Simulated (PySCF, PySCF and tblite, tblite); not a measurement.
# C₄H₉FOS₂: a path driven as pyramidal inversion, and NMR exchange

How fast is pyramidal inversion in C₄H₉FOS₂ (`CCSC[S@](=O)CF`), and when do the exchanging lines merge?

Computed with tblite 0.8.0 (tight binding) and PySCF 2.14.0 (DFT, with response routines of our own); each step states its level. Atoms count from 0 throughout.

### 1 The starting structure

17 atoms, charge 0, multiplicity 1; geometry from: force field or distance geometry start.

Bonds of the start (Å): C0–C1 1.51, C0–H10 1.10, C0–H8 1.09, C0–H9 1.09, C1–H11 1.10, C1–H12 1.10, C1–S2 1.82, C3–H13 1.09, C3–H14 1.10, C3–S4 1.82, C6–F7 1.36, C6–H15 1.09, C6–H16 1.09, S2–C3 1.84, S4–C6 1.82, S4–O5 1.51.

### 2 GFN2-xTB relaxation, start minimum

What the job is given:

```
{"job": {"xc": "GFN2-xTB", "basis": "xTB", "kind": "relax"}, "charge": 0, "multiplicity": 1}
C      2.401400    -0.093600    -0.411700
C      1.859900    -0.440500     0.957600
S      0.779900     0.830400     1.676800
C     -0.591800     0.867000     0.457900
S     -1.563800    -0.676200     0.406100
O     -0.797900    -1.690000    -0.402300
C     -2.843100     0.007300    -0.687700
F     -3.454400     1.068500    -0.093800
H      3.137400    -0.838400    -0.723600
H      2.882100     0.885600    -0.409600
H      1.598500    -0.088600    -1.167200
H      2.709600    -0.545300     1.654900
H      1.356400    -1.413700     0.971500
H     -0.218500     1.108200    -0.534400
H     -1.267200     1.670700     0.784000
H     -3.594000    -0.768100    -0.863000
H     -2.401700     0.335200    -1.625500
```

Command:

```sh
$ OMP_NUM_THREADS=1 python ens_run.py task.json out
```

This one command runs the whole study; its stages follow in the order run.

Log:

```text
step      E/eV     max force
  0    -772.77684    2.525
  1    -772.88457    1.195
  2    -772.90967    0.437
  3    -772.92016    0.176
  4    -772.92340    0.161
  5    -772.92836    0.187
  6    -772.93043    0.121
  7    -772.93177    0.082
  8    -772.93257    0.066
  9    -772.93338    0.074
 10    -772.93401    0.060
 11    -772.93449    0.050
 12    -772.93491    0.053
 13    -772.93537    0.060
 14    -772.93580    0.054
 15    -772.93613    0.041
 16    -772.93635    0.037
 17    -772.93654    0.040
 18    -772.93675    0.039
 19    -772.93695    0.034
 20    -772.93710    0.032
 21    -772.93722    0.026
 22    -772.93736    0.030
 23    -772.93756    0.041
 24    -772.93780    0.057
 25    -772.93802    0.049
 26    -772.93820    0.035
 27    -772.93837    0.037
 28    -772.93859    0.044
 29    -772.93880    0.056
 30    -772.93894    0.039
 31    -772.93903    0.025
 32    -772.93911    0.036
 33    -772.93921    0.034
 34    -772.93930    0.031
 35    -772.93935    0.015
 36    -772.93937    0.013
 37    -772.93940    0.015
 38    -772.93943    0.021
 39    -772.93945    0.019
 40    -772.93947    0.012
 41    -772.93950    0.015
 42    -772.93953    0.018
 43    -772.93958    0.025
 44    -772.93963    0.023
 45    -772.93969    0.018
 46    -772.93976    0.022
 47    -772.93984    0.028
 48    -772.93994    0.037
 49    -772.94006    0.033
 50    -772.94017    0.032
 51    -772.94027    0.025
 52    -772.94039    0.036
 53    -772.94052    0.048
 54    -772.94066    0.041
 55    -772.94079    0.033
 56    -772.94091    0.026
 57    -772.94100    0.032
 58    -772.94108    0.034
 59    -772.94114    0.023
 60    -772.94118    0.018
 61    -772.94122    0.014
 62    -772.94126    0.016
 63    -772.94130    0.020
 64    -772.94134    0.017
 65    -772.94138    0.014
 66    -772.94141    0.013
 67    -772.94144    0.021
 68    -772.94150    0.030
 69    -772.94158    0.029
 70    -772.94165    0.020
 71    -772.94169    0.016
 72    -772.94172    0.015
 73    -772.94175    0.017
 74    -772.94178    0.013
 75    -772.94181    0.013
 76    -772.94183    0.011
 77    -772.94185    0.013
 78    -772.94187    0.009
 79    -772.94189    0.009
 80    -772.94190    0.009
 81    -772.94192    0.012
 82    -772.94194    0.013
 83    -772.94197    0.014
 84    -772.94200    0.016
 85    -772.94206    0.018
 86    -772.94214    0.027
 87    -772.94224    0.028
 88    -772.94233    0.018
 89    -772.94240    0.021
 90    -772.94246    0.027
 91    -772.94252    0.029
 92    -772.94257    0.021
 93    -772.94260    0.014
 94    -772.94262    0.012
 95    -772.94264    0.018
 96    -772.94266    0.017
 97    -772.94268    0.009
 98    -772.94270    0.006
 99    -772.94270    0.006
100    -772.94271    0.008
101    -772.94272    0.007
102    -772.94273    0.006
103    -772.94273    0.006
104    -772.94274    0.006
105    -772.94274    0.006
106    -772.94275    0.005
107    -772.94275    0.005
108    -772.94276    0.007
109    -772.94277    0.011
110    -772.94278    0.013
111    -772.94280    0.009
112    -772.94281    0.007
113    -772.94282    0.008
114    -772.94283    0.013
115    -772.94284    0.016
116    -772.94286    0.011
117    -772.94288    0.009
118    -772.94289    0.008
119    -772.94290    0.008
120    -772.94291    0.008
121    -772.94292    0.006
122    -772.94293    0.008
123    -772.94294    0.010
124    -772.94296    0.014
125    -772.94298    0.014
126    -772.94301    0.014
127    -772.94305    0.020
128    -772.94311    0.028
129    -772.94319    0.027
130    -772.94331    0.029
131    -772.94345    0.034
132    -772.94365    0.047
133    -772.94389    0.061
134    -772.94417    0.059
135    -772.94442    0.048
136    -772.94470    0.055
137    -772.94488    0.070
138    -772.94514    0.051
139    -772.94558    0.035
140    -772.94572    0.030
141    -772.94593    0.032
142    -772.94604    0.023
143    -772.94613    0.019
144    -772.94617    0.011
145    -772.94620    0.011
146    -772.94622    0.011
147    -772.94625    0.011
148    -772.94626    0.012
149    -772.94627    0.009
150    -772.94628    0.006
151    -772.94629    0.006
152    -772.94629    0.005
153    -772.94629    0.004
154    -772.94630    0.004
155    -772.94630    0.004
156    -772.94630    0.003
157    -772.94630    0.003
158    -772.94630    0.003
159    -772.94630    0.003
```

Gain 0.169 eV; displacement 0.26 Å root mean square.

### 3 Relaxed scan, inversion

What the job is given:

```
{"job": {"xc": "GFN2-xTB", "basis": "xTB", "coordinate": [["t", [6, 3, 5, 4], 0.3333333333333333], ["t", [3, 5, 6, 4], 0.3333333333333333], ["t", [5, 6, 3, 4], 0.3333333333333333]], "kind": "drive"}, "charge": 0, "multiplicity": 1}
C      2.398144    -0.211350    -0.367862
C      1.840309    -0.420465     1.025752
S      0.778249     0.950163     1.599941
C     -0.522655     0.953634     0.347087
S     -1.343581    -0.714433     0.200368
O     -0.678922    -1.379071    -0.918358
C     -2.896472    -0.024009    -0.597012
F     -3.548836     0.801899     0.262014
H      3.190986    -0.933074    -0.551788
H      2.809217     0.790688    -0.472888
H      1.624765    -0.367262    -1.115993
H      2.635407    -0.452224     1.770396
H      1.255600    -1.338540     1.085523
H     -0.121735     1.216988    -0.629872
H     -1.260716     1.674657     0.686767
H     -3.548874    -0.864893    -0.841600
H     -2.617884     0.535889    -1.492384
```

Log:

```text
point  coordinate     E/eV
  0    -39.100     -772.81218
  1    -30.400     -772.40174
  2    -20.100     -771.76816
  3      0.800     -771.07982
  4     13.100     -771.20810
  5     24.700     -771.36400
  6     35.000     -771.46652
  7     44.000     -771.43732
```

The highest point is number 3, 39.9 kcal/mol above the first.

### 4 Nudged elastic band, leg 1

Changed since step 3:

```diff
@@ -1,2 +1,2 @@
-{"job": {"xc": "GFN2-xTB", "basis": "xTB", "coordinate": [["t", [6, 3, 5, 4], 0.3333333333333333], ["t", [3, 5, 6, 4], 0.3333333333333333], ["t", [5, 6, 3, 4], 0.3333333333333333]], "kind": "drive"}, "charge": 0, "multiplicity": 1}
+{"job": {"xc": "GFN2-xTB", "basis": "xTB", "kind": "neb"}, "charge": 0, "multiplicity": 1}
 C      2.398144    -0.211350    -0.367862
```

Log:

```text
image   E - E0 / eV
  0       0.0000
  1       0.0698
  2       0.8368
  3       1.8527
  4       1.5168
  5       1.4953
  6       1.4511
```

The highest point is number 3, 42.7 kcal/mol above the first.

### 5 Saddle search, leg 1

What the job is given:

```
{"job": {"xc": "GFN2-xTB", "basis": "xTB", "kind": "saddle"}, "charge": 0, "multiplicity": 1}
C      2.589374    -0.189810    -0.152481
C      1.441665    -0.624246     0.733467
S      0.344220     0.730603     1.285290
C      0.469910     1.929728     0.145107
S     -1.582836    -0.034773    -0.319187
O     -0.876951    -1.157855    -0.996600
C     -3.359797    -0.622527    -0.293470
F     -4.144411     0.300013     0.325913
H      3.304651    -1.005645    -0.228869
H      3.099537     0.680732     0.255472
H      2.238027     0.035670    -1.155812
H      1.797670    -1.068076     1.662262
H      0.797247    -1.335597     0.204791
H      1.015833     1.807846    -0.763934
H     -0.011853     2.857710     0.372811
H     -3.423413    -1.566825     0.251581
H     -3.698872    -0.736947    -1.326341
```

Log:

```text
step      E/eV     max force
  0    -771.09358   0.0220
  1    -771.10249   0.0903
  2    -771.09808   0.0307
  3    -771.10270   0.0372
  4    -771.10578   0.0402
  5    -771.10920   0.0513
  6    -771.11262   0.0290
  7    -771.11656   0.0514
  8    -771.11903   0.0473
  9    -771.12406   0.0854
 10    -771.12794   0.1386
 11    -771.13412   0.0716
 12    -771.14018   0.1507
 13    -771.13651   0.0359
 14    -771.14018   0.0437
 15    -771.14299   0.0864
 16    -771.14140   0.0247
 17    -771.14296   0.0282
 18    -771.14482   0.0292
 19    -771.14653   0.0251
 20    -771.14862   0.0491
 21    -771.15090   0.0384
 22    -771.15372   0.0704
 23    -771.15651   0.0735
 24    -771.15908   0.0682
 25    -771.16113   0.1052
 26    -771.16249   0.0404
 27    -771.16269   0.0465
 28    -771.16271   0.0376
 29    -771.16272   0.0441
 30    -771.16284   0.0030
lowest wavenumbers (cm-1): -116.1 37.2 63.9 82.1 118.8 152.1
```

Point group C1; 1 imaginary mode, 116i cm⁻¹, carried by C3, C6, S4. It was not shown to link both ends.

### 6 Saddle search, leg 1

What the job is given:

```
{"job": {"xc": "GFN2-xTB", "basis": "xTB", "kind": "saddle"}, "charge": 0, "multiplicity": 1}
C      2.550997    -0.179816    -0.124749
C      1.406717    -0.672876     0.732663
S      0.246465     0.644032     1.268009
C      0.505004     1.942221     0.269377
S     -1.503077    -0.138416    -0.456906
O     -0.916152    -1.327321    -1.132167
C     -3.319352    -0.562852    -0.358906
F     -3.990963     0.444340     0.260365
H      3.328341    -0.937866    -0.157969
H      2.982663     0.738167     0.268675
H      2.221511    -0.003194    -1.143616
H      1.757402    -1.104793     1.669816
H      0.801616    -1.410048     0.195515
H      1.050894     1.862553    -0.645080
H      0.015360     2.858934     0.525895
H     -3.444439    -1.487834     0.209571
H     -3.692986    -0.665229    -1.380494
```

Log:

```text
step      E/eV     max force
  0    -771.07982   0.4422
  1    -771.11500   0.4096
  2    -771.14592   0.4144
  3    -771.18943   0.5602
  4    -771.22925   0.4219
  5    -771.24878   0.7061
  6    -771.24384   0.2449
  7    -771.25652   0.2113
  8    -771.27355   0.3013
  9    -771.28087   0.3163
 10    -771.29031   0.2390
 11    -771.30438   0.2713
 12    -771.31040   0.3529
 13    -771.29877   0.3235
 14    -771.28905   0.1375
 15    -771.27674   0.5738
 16    -771.29238   0.1197
 17    -771.29367   0.1205
 18    -771.29131   0.1998
 19    -771.29076   0.1633
 20    -771.28461   0.1520
 21    -771.26782   0.1415
 22    -771.25679   0.1148
 23    -771.23614   0.1961
 24    -771.25536   0.1107
 25    -771.25071   0.1246
 26    -771.24378   0.1149
 27    -771.23171   0.1358
 28    -771.22175   0.2841
 29    -771.23816   0.1097
 30    -771.24412   0.1487
 31    -771.25875   0.1090
 32    -771.27706   0.1081
 33    -771.29805   0.1490
 34    -771.32394   0.1949
 35    -771.33831   0.1081
 36    -771.36676   0.1055
 37    -771.38606   0.1099
 38    -771.40416   0.1088
 39    -771.42269   0.1267
 40    -771.43668   0.1202
 41    -771.45419   0.0789
 42    -771.46776   0.0843
 43    -771.47421   0.0759
 44    -771.47502   0.1010
 45    -771.47313   0.2285
 46    -771.47540   0.0110
 47    -771.47503   0.0180
 48    -771.47463   0.0117
 49    -771.47322   0.0930
 50    -771.47417   0.0350
 51    -771.47455   0.0024
lowest wavenumbers (cm-1): 6.8 42.2 66.4 114.0 152.0 210.2
```

Point group C1; 0 imaginary modes.

### 7 Shieldings, start: PBE0/pcSseg-1 in cyclohexane

What the job is given:

```
{"job": {"kind": "nmr", "xc": "PBE0", "basis": "pcSseg-1", "solvent": "cyclohexane", "pop": false}, "charge": 0, "multiplicity": 1}
C      2.398144    -0.211350    -0.367862
C      1.840309    -0.420465     1.025752
S      0.778249     0.950163     1.599941
C     -0.522655     0.953634     0.347087
S     -1.343581    -0.714433     0.200368
O     -0.678922    -1.379071    -0.918358
C     -2.896472    -0.024009    -0.597012
F     -3.548836     0.801899     0.262014
H      3.190986    -0.933074    -0.551788
H      2.809217     0.790688    -0.472888
H      1.624765    -0.367262    -1.115993
H      2.635407    -0.452224     1.770396
H      1.255600    -1.338540     1.085523
H     -0.121735     1.216988    -0.629872
H     -1.260716     1.674657     0.686767
H     -3.548874    -0.864893    -0.841600
H     -2.617884     0.535889    -1.492384
```

Log:

```text
coarse grid: 15344 points
cycle   1  E = -1128.2685038838  dE =  1.103e+00  |g| = 9.650e-01  |ddm| = 3.799e+00
cycle   2  E = -1127.5469304280  dE =  7.216e-01  |g| = 2.100e+00  |ddm| = 2.990e+00
cycle   3  E = -1128.4312019879  dE = -8.843e-01  |g| = 2.496e-01  |ddm| = 2.503e+00
cycle   4  E = -1128.4417345626  dE = -1.053e-02  |g| = 1.219e-01  |ddm| = 3.035e-01
cycle   5  E = -1128.4441651565  dE = -2.431e-03  |g| = 2.167e-02  |ddm| = 9.217e-02
cycle   6  E = -1128.4442588422  dE = -9.369e-05  |g| = 6.973e-03  |ddm| = 2.374e-02
cycle   7  E = -1128.4442694760  dE = -1.063e-05  |g| = 1.573e-03  |ddm| = 6.803e-03
cycle   8  E = -1128.4442700654  dE = -5.893e-07  |g| = 4.127e-04  |ddm| = 2.287e-03
final grid: 139488 points
cycle   9  E = -1128.5141764648  dE = -3.308e-05  |g| = 1.225e-02  |ddm| = 2.873e-02
cycle  10  E = -1128.5141301397  dE =  4.633e-05  |g| = 1.910e-02  |ddm| = 2.643e-02
cycle  11  E = -1128.5142092041  dE = -7.906e-05  |g| = 2.888e-03  |ddm| = 1.771e-02
cycle  12  E = -1128.5142108091  dE = -1.605e-06  |g| = 2.798e-04  |ddm| = 2.443e-03
cycle  13  E = -1128.5142108241  dE = -1.503e-08  |g| = 1.204e-04  |ddm| = 3.869e-04
cycle  14  E = -1128.5142108267  dE = -2.607e-09  |g| = 3.819e-05  |ddm| = 1.227e-04
cycle  15  E = -1128.5142108270  dE = -2.815e-10  |g| = 6.678e-06  |ddm| = 4.189e-05
converged SCF energy = -1128.5142108270

GIAO shielding tensors (ppm)
atom      isotropic    diamagn.    paramagn.     s11        s22        s33       span
  0 C      171.513     248.466     -76.953    147.602    177.884    189.054     41.453
  1 C      155.351     251.204     -95.853    139.318    155.813    170.921     31.603
  2 S      485.193    1056.527    -571.334    412.224    425.361    617.993    205.769
  3 C      124.378     257.650    -133.272     87.008    113.291    172.836     85.828
  4 S      144.747    1053.547    -908.801    -15.020     61.972    387.288    402.308
  5 O      284.698     400.026    -115.328     59.329    309.047    485.718    426.389
  6 C       85.495     249.297    -163.802     53.512     72.118    130.855     77.344
  7 F      412.970     471.361     -58.391    360.096    396.920    481.895    121.799
  8 H       30.267      28.258       2.009     25.637     26.933     38.231     12.595
  9 H       30.676      29.729       0.947     26.520     28.671     36.837     10.317
 10 H       29.447      31.452      -2.005     23.858     30.468     34.015     10.158
 11 H       29.190      29.657      -0.468     23.164     27.506     36.898     13.734
 12 H       28.266      31.437      -3.171     23.665     27.655     33.478      9.813
 13 H       27.650      32.793      -5.143     22.872     28.327     31.751      8.879
 14 H       27.886      31.536      -3.650     22.373     28.585     32.700     10.327
 15 H       26.013      27.645      -1.632     23.042     26.514     28.482      5.440
 16 H       26.615      29.306      -2.691     24.113     26.981     28.750      4.637
```

It took 99 s on 1 thread of Intel Xeon at 2.50GHz, shared host; peak memory 0.97 GiB.

In short: HOMO -6.64 eV, LUMO 0.06 eV; dipole 1.15 D.

### 8 Shieldings, saddle of leg 1: PBE0/pcSseg-1 in cyclohexane

What the job is given:

```
{"job": {"kind": "nmr", "xc": "PBE0", "basis": "pcSseg-1", "solvent": "cyclohexane", "pop": false}, "charge": 0, "multiplicity": 1}
C      2.782827    -0.230228     0.187836
C      1.336965    -0.559442     0.497434
S      0.390767     0.891195     1.060332
C      0.416564     1.923049    -0.244291
S     -1.729334     0.145882    -0.265700
O     -1.020500    -0.770532    -1.201303
C     -3.379299    -0.719377    -0.082961
F     -4.129810    -0.127526     0.885009
H      3.289950    -1.129576    -0.154338
H      3.293923     0.141408     1.073289
H      2.855071     0.520522    -0.594803
H      1.263397    -1.273887     1.316227
H      0.803363    -0.949685    -0.376486
H      0.841679     1.626088    -1.180148
H      0.091150     2.929881    -0.086240
H     -3.188395    -1.757643     0.197961
H     -3.918315    -0.660128    -1.031815
```

Log:

```text
coarse grid: 15344 points
cycle   1  E = -1128.1919727058  dE =  1.055e+00  |g| = 9.417e-01  |ddm| = 3.841e+00
cycle   2  E = -1126.7869450065  dE =  1.405e+00  |g| = 2.444e+00  |ddm| = 3.024e+00
cycle   3  E = -1128.2827566156  dE = -1.496e+00  |g| = 5.435e-01  |ddm| = 2.789e+00
cycle   4  E = -1128.3404955150  dE = -5.774e-02  |g| = 2.907e-01  |ddm| = 9.450e-01
cycle   5  E = -1128.3591082454  dE = -1.861e-02  |g| = 1.476e-01  |ddm| = 5.351e-01
cycle   6  E = -1128.3657592923  dE = -6.651e-03  |g| = 2.789e-02  |ddm| = 2.257e-01
cycle   7  E = -1128.3659588374  dE = -1.995e-04  |g| = 8.867e-03  |ddm| = 2.799e-02
cycle   8  E = -1128.3659758887  dE = -1.705e-05  |g| = 2.970e-03  |ddm| = 7.320e-03
cycle   9  E = -1128.3659783513  dE = -2.463e-06  |g| = 7.754e-04  |ddm| = 3.088e-03
final grid: 139488 points
cycle  10  E = -1128.4367718588  dE = -1.083e-05  |g| = 1.514e-02  |ddm| = 3.143e-02
cycle  11  E = -1128.4364004963  dE =  3.714e-04  |g| = 3.904e-02  |ddm| = 6.028e-02
cycle  12  E = -1128.4368181071  dE = -4.176e-04  |g| = 6.769e-03  |ddm| = 5.178e-02
cycle  13  E = -1128.4368311014  dE = -1.299e-05  |g| = 4.511e-04  |ddm| = 8.051e-03
cycle  14  E = -1128.4368311399  dE = -3.853e-08  |g| = 2.017e-04  |ddm| = 6.594e-04
cycle  15  E = -1128.4368311475  dE = -7.570e-09  |g| = 7.332e-05  |ddm| = 2.693e-04
cycle  16  E = -1128.4368311490  dE = -1.509e-09  |g| = 2.412e-05  |ddm| = 9.974e-05
cycle  17  E = -1128.4368311491  dE = -1.003e-10  |g| = 1.009e-05  |ddm| = 2.070e-05
converged SCF energy = -1128.4368311491

GIAO shielding tensors (ppm)
atom      isotropic    diamagn.    paramagn.     s11        s22        s33       span
  0 C      171.488     245.668     -74.180    154.731    173.721    186.013     31.282
  1 C      148.394     254.131    -105.738    117.058    150.554    177.570     60.513
  2 S      207.045    1057.374    -850.330   -106.705    214.835    513.003    619.708
  3 C       84.414     259.169    -174.756     23.742     65.173    164.325    140.583
  4 S     -149.904    1055.299   -1205.203   -699.343     78.661    170.970    870.313
  5 O      143.705     399.060    -255.356   -310.852    291.473    450.494    761.346
  6 C       72.322     250.297    -177.975     48.058     59.924    108.984     60.926
  7 F      422.664     469.074     -46.410    388.461    400.697    478.834     90.373
  8 H       30.086      27.474       2.612     25.245     27.051     37.962     12.717
  9 H       30.131      27.817       2.314     25.372     28.173     36.849     11.477
 10 H       30.382      29.238       1.144     25.403     30.010     35.732     10.329
 11 H       29.115      31.844      -2.728     23.908     27.406     36.032     12.124
 12 H       27.997      31.730      -3.733     22.541     25.796     35.653     13.112
 13 H       27.116      32.583      -5.467     23.786     25.231     32.331      8.545
 14 H       27.088      31.079      -3.992     23.388     25.048     32.828      9.440
 15 H       26.673      29.619      -2.946     23.683     27.642     28.694      5.011
 16 H       26.168      28.294      -2.126     22.664     27.408     28.432      5.768
```

Wall time 1.7 min (1 thread of Intel Xeon at 2.50GHz, shared host); peak memory 0.99 GiB.

In short: HOMO -5.42 eV, LUMO -2.45 eV; dipole 3.02 D.

(Part 1 of 2 ends here.)
